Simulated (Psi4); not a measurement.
**TPSS/def2-SVP (core potential) run of HfH4O4 (SMILES O[Hf](O)(O)O)**

Aim: the vertical ionisation energy of HfH4O4 at TPSS/def2-SVP (core potential), from 2 runs. The job is set up through a Python script.

The results are computed with Psi4 1.11.

5 further runs of the same task are left out: 3 that didn't finish, 2 set aside as unsound or not needed.

## Step 1: The structure to begin with

The species is HfH4O4 (9 atoms), meant as a singlet with charge 0. SMILES: `O[Hf](O)(O)O`. The coordinates come from a PBE0-D4/def2-TZVP relaxation. This is one conformer, not always the lowest.

Bond lengths: O1–Hf2 1.935 Å, Hf2–O3 1.935 Å, Hf2–O4 1.935 Å, Hf2–O5 1.935 Å, O1–H6 0.951 Å, O3–H7 0.951 Å, O4–H8 0.951 Å, O5–H9 0.951 Å. Angles: O1–Hf2–O3 109.7°, O1–Hf2–O4 109.3°, O1–Hf2–O5 109.3°, O3–Hf2–O4 109.3°, O3–Hf2–O5 109.3°, O4–Hf2–O5 109.7°, Hf2–O1–H6 155.7°, Hf2–O3–H7 155.6°, Hf2–O4–H8 155.7°, Hf2–O5–H9 155.6°.

## Step 2: A single-point energy at TPSS/def2-SVP (core potential)

Contents of calc.py:

```python
import psi4

psi4.set_memory(2200000000)
psi4.set_num_threads(1)
psi4.set_output_file('psi4.out', False)

molecule = psi4.geometry("""
0 1
O     -0.465480     0.093230     1.875660
Hf    -0.000030    -0.000030    -0.000040
O      1.882280     0.386640    -0.225910
O     -0.373310    -1.778130    -0.665360
O     -1.043620     1.298150    -0.984570
H     -0.650000    -0.255480     2.740830
H      2.637200     0.928630    -0.427210
H     -0.213580    -2.562040    -1.179310
H     -1.773460     1.889040    -1.134080
symmetry c1
no_reorient
no_com
""")

psi4.set_options({
    'basis': 'def2-SVP',
    'puream': True,
    'e_convergence': 1e-09,
    'd_convergence': 1e-08,
    'scf_type': 'pk',
    'dft_radial_points': 99,
    'dft_spherical_points': 590,
})

e_tot, wfn = psi4.energy("tpss", return_wfn=True)
psi4.oeprop(wfn, "MULLIKEN_CHARGES", "DIPOLE", "MAYER_INDICES", title="TPSS")
print(f'total energy {e_tot:.8f} hartree = {e_tot * 27.211386:.5f} eV')
```

Run with:

```
python calc.py
```

psi4.out:

```text
[...]
    !!!  WARNING: ECP capability is in beta. Please check occupations closely.  !!!
[...]
  Running in c1 symmetry.
[...]
  Nuclear repulsion =  209.799067165446104
[...]
  Multiplicity = 1
[...]
  Nalpha       = 24
  Nbeta        = 24
[...]
    Number of basis functions: 108
[...]
   @RKS iter   1:  -350.53345089275132   -3.04824e-01   1.38597e-02 ADIIS/DIIS
[...]
   @RKS iter  13:  -351.37771300694726   -4.77485e-12   2.08826e-09 DIIS
[...]
    Orbital Energies [Eh]
    ---------------------
    Doubly Occupied:
       1A    -18.866259     2A    -18.866152     3A    -18.866150
       4A    -18.866146     5A     -2.354313     6A     -1.237212
       7A     -1.237209     8A     -1.237159     9A     -0.870858
      10A     -0.857427    11A     -0.857094    12A     -0.857088
      13A     -0.443444    14A     -0.426470    15A     -0.426466
      16A     -0.426336    17A     -0.290855    18A     -0.289381
      19A     -0.266502    20A     -0.266497    21A     -0.265595
      22A     -0.248991    23A     -0.244349    24A     -0.244346
[...]
  @RKS Final Energy:  -351.37771300694726
   => Energetics <=
    Nuclear Repulsion Energy =            209.7990671654461039
    One-Electron Energy =                -916.0144329135257522
    Two-Electron Energy =                 396.8176996549181013
    DFT Exchange-Correlation Energy =     -41.9800469137856851
    Empirical Dispersion Energy =           0.0000000000000000
    VV10 Nonlocal Energy =                  0.0000000000000000
    Total Energy =                       -351.3777130069472605
[...]
 Multipole Moments:
 ------------------------------------------------------------------------------------
     Multipole            Electronic (a.u.)      Nuclear  (a.u.)        Total (a.u.)
 ------------------------------------------------------------------------------------
 L = 1.  Multiply by 2.5417464519 to convert [e a0] to [Debye]
 Dipole X            :          0.0025547           -0.0023433            0.0002115
 Dipole Y            :          0.0022267           -0.0020598            0.0001669
 Dipole Z            :          0.0035138           -0.0031936            0.0003202
 Magnitude           :                                                    0.0004184
[...]
  Mulliken Charges: (a.u.)
   Center  Symbol    Alpha    Beta     Spin     Total
       1     O     4.22243  4.22243  0.00000 -0.44487
       2    HF     5.48794  5.48794  0.00000  1.02413
       3     O     4.22244  4.22244  0.00000 -0.44488
       4     O     4.22244  4.22244  0.00000 -0.44488
       5     O     4.22244  4.22244  0.00000 -0.44488
       6     H     0.40558  0.40558  0.00000  0.18884
       7     H     0.40558  0.40558  0.00000  0.18885
       8     H     0.40558  0.40558  0.00000  0.18884
       9     H     0.40558  0.40558  0.00000  0.18885
   Total alpha = 24.00000, Total beta = 24.00000, Total charge = -0.00000
[...]
```

The script printed:

```text
total energy -351.37771301 hartree = -9561.47458 eV
```

Wall time 41 s (1 thread of AMD EPYC 9R45 (Zen 5), shared host); peak memory 1 GiB.

## Step 3: The doublet cation: energy and forces at UTPSS/def2-SVP (core potential)

Contents of h4hfo4.py:

```python
import psi4

psi4.set_memory(2200000000)
psi4.set_num_threads(1)
psi4.set_output_file('h4hfo4.out', False)

molecule = psi4.geometry("""
1 2
O     -0.465480     0.093230     1.875660
Hf    -0.000030    -0.000030    -0.000040
O      1.882280     0.386640    -0.225910
O     -0.373310    -1.778130    -0.665360
O     -1.043620     1.298150    -0.984570
H     -0.650000    -0.255480     2.740830
H      2.637200     0.928630    -0.427210
H     -0.213580    -2.562040    -1.179310
H     -1.773460     1.889040    -1.134080
symmetry c1
""")

psi4.set_options({
    'reference': 'uks',
    'puream': True,
    'e_convergence': 1e-09,
    'd_convergence': 1e-08,
    'scf_type': 'pk',
    'dft_radial_points': 99,
    'dft_spherical_points': 590,
    'maxiter': 100,
})

E, wfn = psi4.gradient('tpss/def2-SVP', molecule=molecule, return_wfn=True)
print('gradient / Eh bohr^-1')
print(E.np.round(6))
print(f'energy = {wfn.energy():.10f} Eh')
for k, v in sorted(psi4.core.scalar_variables().items()):
    print(f'{k:45s} {v:18.10f}')
```

Run with:

```
python h4hfo4.py
```

h4hfo4.out (excerpt; [...] marks lines left out):

```text
[...]
  Running in c1 symmetry.
[...]
  Nuclear repulsion =  209.799067165446104
[...]
  Multiplicity = 2
[...]
  Nalpha       = 24
  Nbeta        = 23
[...]
    Number of basis functions: 108
[...]
   @UKS iter   1:  -350.38593722249709   -2.22408e-01   1.18066e-02 ADIIS/DIIS
[...]
   @UKS iter  37:  -351.02525985912030   -3.52429e-12   1.89907e-09 DIIS
[...]
   @S^2 Observed:                7.558556939E-01
[...]
  @UKS Final Energy:  -351.02525985912030
   => Energetics <=
    Nuclear Repulsion Energy =            209.7990671654461039
    One-Electron Energy =                -904.8504702598479525
    Two-Electron Energy =                 385.6444523120016470
    DFT Exchange-Correlation Energy =     -41.6183090767200738
    Empirical Dispersion Energy =           0.0000000000000000
    VV10 Nonlocal Energy =                  0.0000000000000000
    Total Energy =                       -351.0252598591202968
[...]
 Multipole Moments:
 ------------------------------------------------------------------------------------
     Multipole            Electronic (a.u.)      Nuclear  (a.u.)        Total (a.u.)
 ------------------------------------------------------------------------------------
 L = 1.  Multiply by 2.5417464519 to convert [e a0] to [Debye]
 Dipole X            :          0.0144517            0.0003332            0.0147850
 Dipole Y            :          0.0044940            0.0005033            0.0049974
 Dipole Z            :          0.0169223            0.0004079            0.0173301
 Magnitude           :                                                    0.0233217
[...]
  -Total Gradient:
     Atom            X                  Y                   Z
    ------   -----------------  -----------------  -----------------
       1       -0.001885467393    -0.003833273599     0.010232165123
       2       -0.002966404511    -0.001002018111    -0.003451903024
       3        0.008950485746     0.006221043537    -0.002005577366
       4        0.006098929164    -0.008512505884    -0.006100798005
       5       -0.009251315168     0.007450436464     0.002439624509
       6        0.004988311712     0.006162261471    -0.024403892141
       7       -0.022257611302    -0.012009699642     0.004293503417
       8       -0.001968901305     0.022208665037     0.012545883513
       9        0.018293977344    -0.016683987377     0.006453254738
[...]
```

On the terminal:

```text
gradient / Eh bohr^-1
[[-0.001885 -0.003833  0.010232]
 [-0.002966 -0.001002 -0.003452]
 [ 0.00895   0.006221 -0.002006]
 [ 0.006099 -0.008513 -0.006101]
 [-0.009251  0.00745   0.00244 ]
 [ 0.004988  0.006162 -0.024404]
 [-0.022258 -0.01201   0.004294]
 [-0.001969  0.022209  0.012546]
 [ 0.018294 -0.016684  0.006453]]
energy = -351.0252598591 Eh
CURRENT ENERGY                                   -351.0252598591
CURRENT REFERENCE ENERGY                         -351.0252598591
DD SOLVATION ENERGY                                 0.0000000000
DFT FUNCTIONAL TOTAL ENERGY                      -351.0252598591
DFT TOTAL ENERGY                                 -351.0252598591
DFT VV10 ENERGY                                     0.0000000000
DFT XC ENERGY                                     -41.6183090767
GRID ELECTRONS ALPHA                               24.0000024202
GRID ELECTRONS BETA                                23.0000019182
GRID ELECTRONS TOTAL                               47.0000043384
NUCLEAR REPULSION ENERGY                          209.7990671654
ONE-ELECTRON ENERGY                              -904.8504702598
PCM POLARIZATION ENERGY                             0.0000000000
PE ENERGY                                           0.0000000000
SCF ITERATION ENERGY                             -351.0252598591
SCF ITERATIONS                                     37.0000000000
SCF TOTAL ENERGY                                 -351.0252598591
TWO-ELECTRON ENERGY                               385.6444523120
XC GRID RADIAL POINTS                              99.0000000000
XC GRID SPHERICAL POINTS                          590.0000000000
XC GRID TOTAL POINTS                           504300.0000000000
```

Run time: 3.5 min. Hardware: 1 thread of AMD EPYC 9R45 (Zen 5), shared host; peak memory 1 GiB.

## Step 4: Summary of results

At TPSS/def2-SVP (core potential):

| quantity | value |
| --- | --- |
| singlet HfH4O4: total energy | -351.37771 Eh |
| singlet HfH4O4: dipole moment | 0.00 D |
| singlet HfH4O4: HOMO energy | -6.65 eV |
| singlet HfH4O4: LUMO energy | -0.25 eV |
| singlet HfH4O4: HOMO–LUMO gap | 6.39 eV |
| doublet cation: total energy | -351.02526 Eh |
| doublet cation: HOMO energy (highest over α and β) | -12.65 eV |
| doublet cation: LUMO energy (lowest over α and β) | -12.55 eV |
| doublet cation: ⟨S²⟩ | 0.756 |
| doublet cation: largest force on an atom | 1.319 eV/Å |
| vertical ionisation energy (to the doublet cation) | 9.591 eV |

**Reading.** The vertical ionisation energy comes to 9.59 eV (221 kcal/mol). The negative HOMO energy of the first species, 6.65 eV, lies 2.94 eV below that difference. Mulliken charges (singlet HfH4O4) run from -0.44 on O3 to +1.02 on Hf2.
